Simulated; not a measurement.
# V2Cr: one candidate structure

Where does V2Cr go from the start given, cubic Laves (C15) type (Fd-3m, No. 227)?

Computed with an electronic-structure code (DFT PBE, scalar-relativistic, plane waves, PAW, unless a step's input says otherwise).

## Step 1: Starting point

The structure is cubic, space group Fd-3m (No. 227). The conventional cell has a = 6.715 Å, b = 6.715 Å, c = 6.715 Å, α = 90.00°, β = 90.00°, γ = 90.00°. V (site symmetry -3m) has 6 V at 2.37 Å as nearest neighbours. Around Cr (site symmetry -43m) lie 12 V at 2.78 Å and 4 Cr at 2.91 Å.

As a file:

```
V Cr
1.0
     0.00000    3.35756    3.35756
     3.35756    0.00000    3.35756
     3.35756    3.35756    0.00000
V Cr
4 2
Cartesian
  4.1969 4.1969 4.1969
  4.1969 2.5182 2.5182
  2.5182 2.5182 4.1969
  2.5182 4.1969 2.5182
  0.0000 0.0000 0.0000
  1.6788 1.6788 1.6788
```

## Step 2: Probe: one point at the start

Contents of input.yaml:

```yaml
crystal:
  lattice:
    - [0.0, 3.3575562554, 3.3575562554]
    - [3.3575562554, 0.0, 3.3575562554]
    - [3.3575562554, 3.3575562554, 0.0]
  atoms:
    - { symbol: V, position: [0.625, 0.625, 0.625], spin: 2.0 }
    - { symbol: V, position: [0.125, 0.625, 0.625], spin: 2.0 }
    - { symbol: V, position: [0.625, 0.625, 0.125], spin: 2.0 }
    - { symbol: V, position: [0.625, 0.125, 0.625], spin: 2.0 }
    - { symbol: Cr, position: [0.0, 0.0, 0.0], spin: 3.0 }
    - { symbol: Cr, position: [0.25, 0.25, 0.25], spin: 3.0 }
basis:
  ecutwfc: 420
kpoints:
  mp_grid: { grid: [6, 6, 6] }
hamiltonian:
  xc: pbe
scf:
  occupations: { method: gaussian, width: 0.1 }
  lower_state_search: "off"
output:
  forces: true
  stress: true
  eigenvalues: true
  populations: true
magnetization:
  spin_polarized: true
```

On the command line:

```sh
> dft run input.yaml --threads 1 --pin off --max-ram 2560MiB --backend cpu --events-out ev --progress --plain --runs-dir out
```

Standard output (excerpt; [...] marks lines left out):

```text
Warning: RAYON_NUM_THREADS=1 ignored (pool sized by the plan → 1); use --threads N
[...]
Pseudopotentials: kind: paw
Pseudopotential: V, paw, valence charge 13, recommended cutoff 420 eV (normal), V.paw
Pseudopotential: Cr, paw, valence charge 14, recommended cutoff 420 eV (normal), Cr.paw
Functional definition: PBE
[...]
Crystal: 6 atoms, lattice volume = 75.701 Å³
Basis set: ecut = 420 eV, 1459 PW (Γ), exchange–correlation on 64×64×64 points (8 copies of the dense FFT grid, shifted against one another)
Bands: 57, of which v1, the nominal top of the filled ones, is band 40 counted from 1 (39 counted from 0)
Symmetry: 48 space group operations
Space group: Fd-3m (ITA 227), of the structure as read, at distance tolerance 4.2e-5 Å
Magnetic group: BNS 227.128 (UNI 1630), of the structure as read, at distance tolerance 4.2e-5 Å
k-points: 16 of 216
[...]
Starting moments: Σ|m| = 14 μB on 6 of 6 sites
[...]
SCF iter   1: F=—  HF=-18420.402481 eV  |F-HF|=—  |Δ(HF+E_count)|=         —  Δρ=3.44e-1 (↑3.44e-1 ↓1.86e-1)  dr2=2.34e2  dr2_m=2.24e1  M=3.766 μB ∫|m|=3.766 μB  β_m=0.30  ethr=3.10e-3  ⟨swp⟩=4.2  Hψ=5471  notcnv=0
[...]
spin=Collinear: Kerker preconditioning applied to the charge; magnetization (m = ρ↑ − ρ↓) channel mixes plain (no charge-response kernel on spin).
[...]
SCF converged after 26 iterations
Magnetization: -0.0007 μB (39.9996 up, 40.0004 down)
Absolute magnetization: 0.0013 μB (∫|ρ↑−ρ↓|, with the PAW one-centre terms)
Spin contamination: 0.0000 ħ² per cell (⟨S²⟩ above its minimum at these occupations)
Per-site moments (μB) at R_I (Å): [(5.440924335599673e-5, 0.9793372035185687), (5.4409243355910077e-5, 0.9793372035185687), (5.4409243355858014e-5, 0.9793372035185687), (5.440924335566893e-5, 0.9793372035185687), (-0.00048647438981049636, 1.1483746633912253), (-0.00048647438981061855, [...]
Free energy (F): -18403.352044 eV
[...]
E sigma→0 (E₀):  -18403.337621 eV
Entropy (-TS):   -0.028845 eV (-4.807 meV/atom)
Fermi energy:    17.711905 eV
[...]
--- Forces (eV/Å), atoms counted from 1 ---
  atom   1  V      0.00000000    -0.00000000     0.00000000
  atom   2  V      0.00000000    -0.00000000    -0.00000000
  atom   3  V      0.00000000    -0.00000000     0.00000000
  atom   4  V      0.00000000    -0.00000000     0.00000000
  atom   5  Cr     0.00000000     0.00000000    -0.00000000
  atom   6  Cr     0.00000000     0.00000000     0.00000000
[...]
--- Stress (GPa, compression-positive) ---
       10.438557       0.000000       0.000000
        0.000000      10.438557       0.000000
       -0.000000       0.000000      10.438557
  P = ⅓ Tr σ = 10.4386 GPa (104.386 kbar)
--- Band table (eV; the first three rows and the last of 32) ---
[...]
--- Löwdin populations: 6 sites ---
  site symbol       q [e]    m [muB]
     0      V     12.8502     0.0001
     1      V     12.8502     0.0001
     2      V     12.8502     0.0001
     3      V     12.8502     0.0001
     4     Cr     13.9557    -0.0005
     5     Cr     13.9557    -0.0005
  spilling = 0.008599 (of n_electrons = 80.000000)
```

It took 28 s on 1 thread of Arm Neoverse V2, shared host; peak memory 0.42 GiB.

Site by site:

```
atom  Löwdin electrons
  V1             12.85
  V2             12.85
  V3             12.85
  V4             12.85
 Cr5             13.96
 Cr6             13.96
```

The Löwdin counts miss 0.69 of the 80 electrons, which the atomic orbitals do not span, so they are no charges.

Read-out: pressure 10.4 GPa, largest force 0.00 eV/Å, gap on this mesh none (metal). Stress or forces are large, so a loose relaxation on a coarse mesh comes first.

## Step 3: A loose first relaxation

Contents of input.yaml:

```yaml
crystal:
  lattice:
    - [0.0, 3.3575562554, 3.3575562554]
    - [3.3575562554, 0.0, 3.3575562554]
    - [3.3575562554, 3.3575562554, 0.0]
  atoms:
    - { symbol: V, position: [0.625, 0.625, 0.625] }
    - { symbol: V, position: [0.125, 0.625, 0.625] }
    - { symbol: V, position: [0.625, 0.625, 0.125] }
    - { symbol: V, position: [0.625, 0.125, 0.625] }
    - { symbol: Cr, position: [0.0, 0.0, 0.0] }
    - { symbol: Cr, position: [0.25, 0.25, 0.25] }
basis:
  ecutwfc: 420
kpoints:
  mp_grid: { grid: [4, 4, 4] }
hamiltonian:
  xc: pbe
scf:
  occupations: { method: gaussian, width: 0.1 }
  lower_state_search: "off"
output:
  forces: true
  stress: true
  eigenvalues: true
relax:
  adjacent_minimum: "off"
  f_tol: 0.04
  max_steps: 70
  cell: { stress_tol: 0.4 }
```

On the command line:

```sh
> dft run input.yaml --threads 1 --pin off --max-ram 2560MiB --backend cpu --events-out ev --progress --plain --runs-dir out
```

Standard output:

```text
Warning: RAYON_NUM_THREADS=1 ignored (pool sized by the plan → 1); use --threads N
Engine: dft, aarch64-unknown-linux-gnu
[... 4 set-up lines as earlier in the session ...]
  parameter kappa = 0.804
  parameter beta = 0.06672455060314922
  exchange = pbe_x(kappa = kappa, mu = beta*pi^2/3)
  correlation = pbe_c(beta = beta)
Crystal: 6 atoms, lattice volume = 75.701 Å³
Basis set: ecut = 420 eV, 1459 PW (Γ), exchange–correlation on 64×64×64 points (8 copies of the dense FFT grid, shifted against one another)
Bands: 48, of which v1, the nominal top of the filled ones, is band 40 counted from 1 (39 counted from 0)
[... 2 set-up lines as earlier in the session ...]
k-points: 8 of 64
Non-local potential: V, projectors of the file, l = 0: 3, l = 1: 2, l = 2: 3, l = 3: 1
Non-local potential: Cr, projectors of the file, l = 0: 3, l = 1: 2, l = 2: 3, l = 3: 1
PAW form: soft (Blöchl's): semilocal exchange-correlation on the pseudo side does not see the compensation charge
PAW one-centre angular grid: V, 590 points (default); XC on 64 Gauss nodes
PAW one-centre angular grid: Cr, 590 points (default); XC on 64 Gauss nodes
Initial density: superposition of atomic densities (neutral atoms: chi_scale 0, normalization atom), corrected by the library's trained network
Initial wavefunctions: pseudopotential atomic-orbital guess
Functional: x = pbe(κ = 0.804, μ = 0.2195149727645171), c = pbe(β = 0.06672455060314922)
SCF iter   1: F=—  HF=-18403.356259 eV  |F-HF|=—  |Δ(HF+E_count)|=         —  Δρ=3.47e-2  dr2=1.56e0  ethr=1.77e-3  ⟨swp⟩=5.1  Hψ=1262  notcnv=0
preconditioner: auto → Kerker (q_TF=auto, 2.754 Å⁻¹)  [metal: Δε(μ)=0.052 eV  Ē_g=3.060 eV  σ=0.100 eV  W_gap=0.28  n_scr=26 (ndim 8)  ℏωp=24.1 eV  f_vac=0.000  D(μ)=9.81/eV (n_scr^D=136)]
SCF iter   2: F=—  HF=-18403.294157 eV  |F-HF|=—  |Δ(HF+E_count)|=   6.21e-2  Δρ=1.04e-2  dr2=1.64e-1  ethr=1.77e-3  ⟨swp⟩=2.0  Hψ=493  notcnv=0  defer=4
SCF iter   3: F=—  HF=-18403.286004 eV  |F-HF|=—  |Δ(HF+E_count)|=   8.15e-3  Δρ=1.80e-3  dr2=4.90e-3  ethr=2.05e-4  ⟨swp⟩=1.0  Hψ=375  notcnv=0  defer=7
SCF iter   4: F=—  HF=-18403.285694 eV  |F-HF|=—  |Δ(HF+E_count)|=   3.10e-4  Δρ=5.94e-4  dr2=1.85e-4  ethr=6.12e-6  ⟨swp⟩=2.0  Hψ=402  notcnv=0  defer=7
SCF iter   5: F=—  HF=-18403.285703 eV  |F-HF|=—  |Δ(HF+E_count)|=   8.53e-6  Δρ=1.27e-4  dr2=9.04e-6  ethr=2.31e-7  ⟨swp⟩=2.0  Hψ=485  notcnv=0  defer=7
SCF iter   6: F=—  HF=-18403.285711 eV  |F-HF|=—  |Δ(HF+E_count)|=   8.50e-6  Δρ=3.27e-5  dr2=1.14e-6  ethr=1.13e-8  ⟨swp⟩=2.1  Hψ=601  notcnv=0  defer=7
SCF iter   7: F=—  HF=-18403.285711 eV  |F-HF|=—  |Δ(HF+E_count)|=   2.71e-8  Δρ=1.15e-5  dr2=1.19e-7  ethr=1.43e-9  ⟨swp⟩=1.0  Hψ=375  notcnv=0  defer=7
SCF iter   8: F=-18403.285711 eV  HF=-18403.285711 eV  |F-HF|=3.41e-9  |Δ(HF+E_count)|=   3.72e-9  Δρ=2.11e-6  dr2=4.31e-9  ethr=1.25e-10  ⟨swp⟩=7.0  Hψ=1210  notcnv=0
SCF 1 converged in 8 iterations: F = -18403.285711 eV  dr2 = 4.31e-9
relax step   1: F+E_penalty+E_count = -18403.28571128 eV  Δ(F+E_penalty+E_count) = +0.000e0 eV  max|allowed force component| = 4.433e-18 eV/Å  Δτ_max = 0.0000 Å  P = +10.950 GPa  Ω = 75.701 Å³  (8 SCF iters, dr2 threshold 1.00e-7 eV, accepted)
Crystal: 6 atoms, lattice volume = 79.219 Å³
Basis set: ecut = 420 eV, 1471 PW (Γ), exchange–correlation on 64×64×64 points (8 copies of the dense FFT grid, shifted against one another)
Initial density: handed on by an earlier stage of this run
Initial wavefunctions: those handed on with the density
SCF iter   1: F=—  HF=-18403.549799 eV  |F-HF|=—  |Δ(HF+E_count)|=         —  Δρ=4.98e-2  dr2=3.30e0  ethr=3.10e-3  ⟨swp⟩=9.2  Hψ=1283  notcnv=0
preconditioner: auto → Kerker (q_TF=auto, 2.733 Å⁻¹)  [metal: Δε(μ)=0.053 eV  Ē_g=2.837 eV  σ=0.100 eV  W_gap=0.29  n_scr=26 (ndim 8)  ℏωp=23.6 eV  f_vac=0.000  D(μ)=7.41/eV (n_scr^D=88)]
SCF iter   2: F=—  HF=-18403.431176 eV  |F-HF|=—  |Δ(HF+E_count)|=   1.19e-1  Δρ=1.53e-2  dr2=3.79e-1  ethr=3.10e-3  ⟨swp⟩=2.0  Hψ=487  notcnv=0  defer=2
SCF iter   3: F=—  HF=-18403.414566 eV  |F-HF|=—  |Δ(HF+E_count)|=   1.66e-2  Δρ=2.90e-3  dr2=1.58e-2  ethr=4.74e-4  ⟨swp⟩=2.1  Hψ=429  notcnv=0  defer=5
SCF iter   4: F=—  HF=-18403.414068 eV  |F-HF|=—  |Δ(HF+E_count)|=   4.98e-4  Δρ=9.78e-4  dr2=3.37e-4  ethr=1.98e-5  ⟨swp⟩=1.8  Hψ=395  notcnv=0  defer=5
SCF iter   5: F=—  HF=-18403.414152 eV  |F-HF|=—  |Δ(HF+E_count)|=   8.39e-5  Δρ=1.49e-4  dr2=2.24e-5  ethr=4.21e-7  ⟨swp⟩=2.2  Hψ=531  notcnv=0  defer=5
SCF iter   6: F=—  HF=-18403.414150 eV  |F-HF|=—  |Δ(HF+E_count)|=   1.32e-6  Δρ=7.79e-5  dr2=9.00e-6  ethr=2.79e-8  ⟨swp⟩=2.4  Hψ=703  notcnv=0  defer=5
SCF iter   7: F=-18403.414150 eV  HF=-18403.414150 eV  |F-HF|=3.83e-8  |Δ(HF+E_count)|=   2.63e-7  Δρ=8.19e-6  dr2=5.64e-8  ethr=7.50e-10  ⟨swp⟩=5.4  Hψ=1316  notcnv=0
SCF 2 converged in 7 iterations: F = -18403.414150 eV  dr2 = 5.64e-8
relax step   2: F+E_penalty+E_count = -18403.41415012 eV  Δ(F+E_penalty+E_count) = -1.284e-1 eV  max|allowed force component| = 1.735e-17 eV/Å  Δτ_max = 0.0000 Å  P = +1.339 GPa  Ω = 79.219 Å³  energy of the carried Pulay correction = -2.680e-3 eV  (7 SCF iters, dr2 threshold 6.00e-7 eV, accepted)
Crystal: 6 atoms, lattice volume = 79.736 Å³
iter 1 solved again at ethr=8.82e-5 eV; its pass at ethr=3.10e-3 eV (dr2=7.06e-2 eV) is discarded
SCF iter   1: F=—  HF=-18403.418820 eV  |F-HF|=—  |Δ(HF+E_count)|=         —  Δρ=7.22e-3  dr2=7.06e-2  ethr=8.82e-5  ⟨swp⟩=1.0  Hψ=1392  notcnv=0
preconditioner: auto → Kerker (q_TF=auto, 2.730 Å⁻¹)  [metal: Δε(μ)=0.112 eV  Ē_g=2.856 eV  σ=0.100 eV  W_gap=0.49  n_scr=26 (ndim 8)  ℏωp=23.5 eV  f_vac=0.000  D(μ)=8.91/eV (n_scr^D=112)]
SCF iter   2: F=—  HF=-18403.416402 eV  |F-HF|=—  |Δ(HF+E_count)|=   2.42e-3  Δρ=2.27e-3  dr2=8.26e-3  ethr=8.82e-5  ⟨swp⟩=1.0  Hψ=384  notcnv=0
SCF iter   3: F=—  HF=-18403.416073 eV  |F-HF|=—  |Δ(HF+E_count)|=   3.29e-4  Δρ=4.21e-4  dr2=3.18e-4  ethr=1.03e-5  ⟨swp⟩=1.0  Hψ=384  notcnv=0
SCF iter   4: F=—  HF=-18403.416070 eV  |F-HF|=—  |Δ(HF+E_count)|=   2.93e-6  Δρ=1.31e-4  dr2=6.00e-6  ethr=3.97e-7  ⟨swp⟩=1.9  Hψ=403  notcnv=0
iter 5 did not close the SCF: its close was put off for the readings that it lacked (scf_convergence_deferred on its scf_iter line)
SCF iter   5: F=-18403.416071 eV  HF=-18403.416071 eV  |F-HF|=1.57e-7  |Δ(HF+E_count)|=   8.42e-7  Δρ=2.14e-5  dr2=2.67e-7  ethr=7.50e-9  ⟨swp⟩=2.1  Hψ=663  notcnv=0
SCF iter   6: F=-18403.416071 eV  HF=-18403.416071 eV  |F-HF|=1.66e-7  |Δ(HF+E_count)|=   2.26e-8  Δρ=1.17e-5  dr2=1.95e-7  ethr=3.34e-10  ⟨swp⟩=2.8  Hψ=1365  notcnv=0
SCF 3 converged in 6 iterations: F = -18403.416071 eV  dr2 = 1.95e-7
relax step   3: F+E_penalty+E_count = -18403.41607113 eV  Δ(F+E_penalty+E_count) = -1.921e-3 eV  max|allowed force component| = 1.696e-17 eV/Å  Δτ_max = 0.0000 Å  P = +0.098 GPa  Ω = 79.736 Å³  energy of the carried Pulay correction = -3.063e-3 eV  (6 SCF iters, dr2 threshold 6.00e-7 eV, accepted)
Basis set: ecut = 420 eV, 1471 PW (Γ), exchange–correlation on 72×72×72 points (8 copies of the dense FFT grid, shifted against one another)
Initial wavefunctions: pseudopotential atomic-orbital guess (no wavefunctions were taken with the density)
iter 1 solved again at ethr=4.85e-7 eV; its pass at ethr=3.10e-3 eV (dr2=3.88e-4 eV) is discarded
SCF iter   1: F=—  HF=-18403.419324 eV  |F-HF|=—  |Δ(HF+E_count)|=         —  Δρ=4.11e-4  dr2=3.56e-6  ethr=4.85e-7  ⟨swp⟩=3.1  Hψ=2248  notcnv=0
preconditioner: auto → Kerker (q_TF=auto, 2.730 Å⁻¹)  [metal: Δε(μ)=0.093 eV  Ē_g=2.863 eV  σ=0.100 eV  W_gap=0.43  n_scr=26 (ndim 8)  ℏωp=23.5 eV  f_vac=0.000  D(μ)=9.28/eV (n_scr^D=136)]
SCF iter   2: F=—  HF=-18403.419498 eV  |F-HF|=—  |Δ(HF+E_count)|=   1.74e-4  Δρ=2.11e-4  dr2=1.48e-6  ethr=4.45e-9  ⟨swp⟩=2.4  Hψ=690  notcnv=0
SCF iter   3: F=—  HF=-18403.419562 eV  |F-HF|=—  |Δ(HF+E_count)|=   6.41e-5  Δρ=1.30e-5  dr2=5.88e-8  ethr=1.85e-9  ⟨swp⟩=1.9  Hψ=499  notcnv=0
SCF iter   4: F=—  HF=-18403.419562 eV  |F-HF|=—  |Δ(HF+E_count)|=   1.74e-7  Δρ=4.83e-6  dr2=3.41e-8  ethr=7.35e-11  ⟨swp⟩=1.0  Hψ=384  notcnv=0
iter 5 did not close the SCF: its close was put off for the readings that it lacked (scf_convergence_deferred on its scf_iter line)
SCF iter   5: F=-18403.419562 eV  HF=-18403.419562 eV  |F-HF|=2.32e-9  |Δ(HF+E_count)|=   2.02e-9  Δρ=1.32e-6  dr2=2.54e-9  ethr=4.26e-11  ⟨swp⟩=1.0  Hψ=384  notcnv=0
SCF iter   6: F=-18403.419562 eV  HF=-18403.419562 eV  |F-HF|=1.49e-10  |Δ(HF+E_count)|=  1.38e-10  Δρ=4.84e-7  dr2=1.55e-10  ethr=3.17e-12  ⟨swp⟩=3.0  Hψ=1188  notcnv=0
SCF 4 converged in 6 iterations: F = -18403.419562 eV  dr2 = 1.55e-10
relax step   4: F+E_penalty+E_count = -18403.41956195 eV  Δ(F+E_penalty+E_count) = -3.491e-3 eV  max|allowed force component| = 1.349e-17 eV/Å  Δτ_max = 0.0000 Å  P = +0.132 GPa  Ω = 79.736 Å³  stress off target by 1.32e-1 GPa  SCF on the basis re-selected at this cell (its energy is not comparable with the rows above)  (6 SCF iters)
basis re-selected at this cell: Δ(F+E_penalty+E_count) = -3.491e-3 eV, ΔP = +0.034 GPa vs the last step (what re-selecting the basis moved, of the pressure what is left beyond the Pulay correction that the steps carried, after the strain that the cell walked since its last selection, with what the two solves' SCF thresholds leave and, on support functions, any second-order correction that the steps lacked; it is no measure of the basis error at this ecutwfc). The dense FFT grid was sized anew with the basis: this SCF ran on 36×36×36 points, the steps before it on 32×32×32, so part of this shift can come from that change (see relax.cell in the input reference). This SCF's stress stands 1.32e-1 GPa from its target on what of the cell is left free (relax.cell.stress_tol is 4.00e-1 GPa) and its largest allowed force component is 1.35e-17 eV/Å (relax.f_tol is 4.00e-2 eV/Å): within both
SCF converged after 6 iterations
Free energy (F): -18403.419562 eV
Harris-Foulkes:  -18403.419562 eV  (|F-HF|=1.49e-10)
Internal energy: -18403.373156 eV  (E = F + TS)
E sigma→0 (E₀):  -18403.396359 eV
Entropy (-TS):   -0.046406 eV (-7.734 meV/atom)
Fermi energy:    16.667160 eV
--- Per-component energies (eV) ---
  E_band       = -940.130394
  E_kinetic    = 2030.469621
  E_local      = -6285.075606  (includes V_loc(G=0)·N_el)
  E_nonlocal   = -25.861337
  E_hartree    = 2813.027426
  E_xc         = -801.069553
  E_vxc        = -1017.774446  (∫ρ·V_xc dr)
  E_paw        = -6839.893359  (= ΣΔE_a)
  E_vpaw       = -1267.946299  (= ΣTr[D̂ρ^β])
  E_aug_tail   = 0.001901  (compensation charges beyond the density's cutoff)
  E_ewald      = -9294.972249
  E_smearing   = -0.046406  (= −TS)
  E_closure    = 0.000000  (closes the sum)
  Σ components = -18403.419562   (vs F -18403.419562, Δ=0.00e0)
--- Forces (eV/Å), atoms counted from 1 ---
  atom   1  V      0.00000000    -0.00000000     0.00000000
  atom   2  V      0.00000000    -0.00000000     0.00000000
  atom   3  V      0.00000000    -0.00000000     0.00000000
  atom   4  V      0.00000000    -0.00000000    -0.00000000
  atom   5  Cr     0.00000000    -0.00000000    -0.00000000
  atom   6  Cr     0.00000000     0.00000000     0.00000000
  max |Σ_I F_I| component: 2.31e-18 eV/Å
--- Stress (GPa, compression-positive) ---
        0.131598       0.000000       0.000000
        0.000000       0.131598       0.000000
       -0.000000       0.000000       0.131598
  P = ⅓ Tr σ = 0.1316 GPa (1.316 kbar)
--- Band table (eV; the first three rows and the last of 8) ---
  k-point 0: bands = ["-55.0277", "-55.0091", "-47.2443", "-46.8758", "-46.8758", "-46.8758", "-26.3573", "-26.3573", "-26.3573", "-26.3060", "-26.3060", "-26.3060", "-22.0931", "-21.3189", "-21.3189", "-21.3189", "-21.0872", "-21.0872", "-20.4669", "-20.4669", "-20.4669", "-20.2305", "-20.2305", "-20.2305", "9.8862", "12.3277", "13.7830", "13.7830", "13.7830", "14.2809", "14.2809", "14.2809", "15.3071", "15.3071", "15.4220", "15.4220", "16.0070", "16.0070", "16.0070", "16.9313", "16.9313", "16.9313", "17.1588", "17.1588", "19.0017", "19.0017", "19.0017", "19.5385"]
  k-point 1: bands = ["-55.0257", "-55.0110", "-47.2069", "-46.9156", "-46.8759", "-46.8759", "-26.3617", "-26.3617", "-26.3574", "-26.3044", "-26.3021", "-26.3021", "-21.9429", "-21.2659", "-21.2570", "-21.2570", "-21.0383", "-21.0383", "-20.5623", "-20.5623", "-20.4667", "-20.4621", "-20.2541", "-20.2541", "10.5843", "12.7191", "13.7313", "13.9312", "13.9498", "13.9498", "14.5732", "14.5732", "15.4670", "15.4670", "15.5386", "15.5386", "15.7580", "15.9459", "15.9459", "16.9442", "16.9442", "16.9787", "17.0967", "17.0967", "18.1190", "18.8932", "18.8932", "18.9407"]
  k-point 2: bands = ["-55.0230", "-55.0137", "-47.1545", "-46.9704", "-46.8760", "-46.8760", "-26.3656", "-26.3656", "-26.3535", "-26.3066", "-26.2985", "-26.2985", "-21.7787", "-21.2107", "-21.2107", "-20.9999", "-20.9204", "-20.8512", "-20.8512", "-20.7894", "-20.7894", "-20.4666", "-20.2687", "-20.2687", "12.2341", "12.3099", "13.0563", "14.1309", "14.1309", "14.2590", "15.0564", "15.0564", "15.3356", "15.3356", "15.7170", "15.7170", "15.7754", "15.9895", "15.9895", "16.5233", "16.7110", "16.7110", "17.2044", "17.6527", "17.6527", "18.0278", "18.0278", "18.1569"]
  k-point 7: bands = ["-55.0183", "-55.0183", "-47.0631", "-47.0631", "-46.8762", "-46.8762", "-26.3695", "-26.3695", "-26.3319", "-26.3319", "-26.2924", "-26.2924", "-21.4143", "-21.4143", "-21.1062", "-21.1062", "-20.8681", "-20.8681", "-20.8525", "-20.8525", "-20.5981", "-20.5981", "-20.3786", "-20.3786", "13.1474", "13.1474", "13.4459", "13.4459", "14.7544", "14.7544", "14.7693", "14.7693", "15.3079", "15.3079", "15.3802", "15.3802", "15.7836", "15.7836", "16.0491", "16.0491", "16.6755", "16.6755", "17.5913", "17.5913", "17.6119", "17.6119", "18.1583", "18.1583"]
--- Relaxed structure (3 steps of the walk, 3 accepted, 1 SCFs on fresh bases) ---
  F+E_penalty+E_count = -18403.41956195 eV   max|allowed force component| = 1.349e-17 eV/Å   (the final SCF, on the basis selected at the relaxed cell)
  cell:  # Å, volume = 79.7358 Å³
    - [4.362912303166849e-34, 3.416182572172497, 3.416182572172497]
    - [3.416182572172497, 3.248299670970938e-34, 3.416182572172497]
    - [3.416182572172497, 3.416182572172497, -3.343837896587731e-34]
  atoms:
    - { symbol: V, position: [0.625, 0.625, 0.625] }
    - { symbol: V, position: [0.12499999999999989, 0.625, 0.625] }
    - { symbol: V, position: [0.625, 0.625, 0.12499999999999989] }
    - { symbol: V, position: [0.625, 0.12499999999999989, 0.625] }
    - { symbol: Cr, position: [1.991057813720323e-34, -6.327315450573144e-35, -1.4137438642394255e-34] }
    - { symbol: Cr, position: [0.25, 0.25, 0.25] }
```

It took 8.3 s on 1 thread of Arm Neoverse V2, shared host; peak memory 0.37 GiB.

Step by step:

| step | E - E(step 1) (eV/cell) | largest force component (eV/Å) | pressure (GPa) | volume (Å³) |
| --- | --- | --- | --- | --- |
| 1 | 0.0000 | 0.0000 | 10.95 | 75.70 |
| 2 | -0.1284 | 0.0000 | 1.34 | 79.22 |
| 3 | -0.1304 | 0.0000 | 0.10 | 79.74 |
| 4 | -0.1339 | 0.0000 | 0.13 | 79.74 |

Step 1 is the start. Step 4 repeats the geometry before it on a plane-wave basis chosen anew for that cell, so its energy need not be comparable with the rows above.

Lengths and angles in the start's conventional setting:

|  | before | after | change |
| --- | --- | --- | --- |
| a (Å) | 6.715 | 6.832 | +1.7 % |
| b (Å) | 6.715 | 6.832 | +1.7 % |
| c (Å) | 6.715 | 6.832 | +1.7 % |
| volume (Å³/atom) | 12.62 | 13.29 | +5.3 % |
| shortest distance (Å) | 2.374 | 2.416 | +1.7 % |
| space group (0.01 Å) | Fd-3m | Fd-3m | same |

Forces and stress were held to the start's 48 operations: a distortion of lower symmetry was not tested.

(Continued in part 2 of 2.)
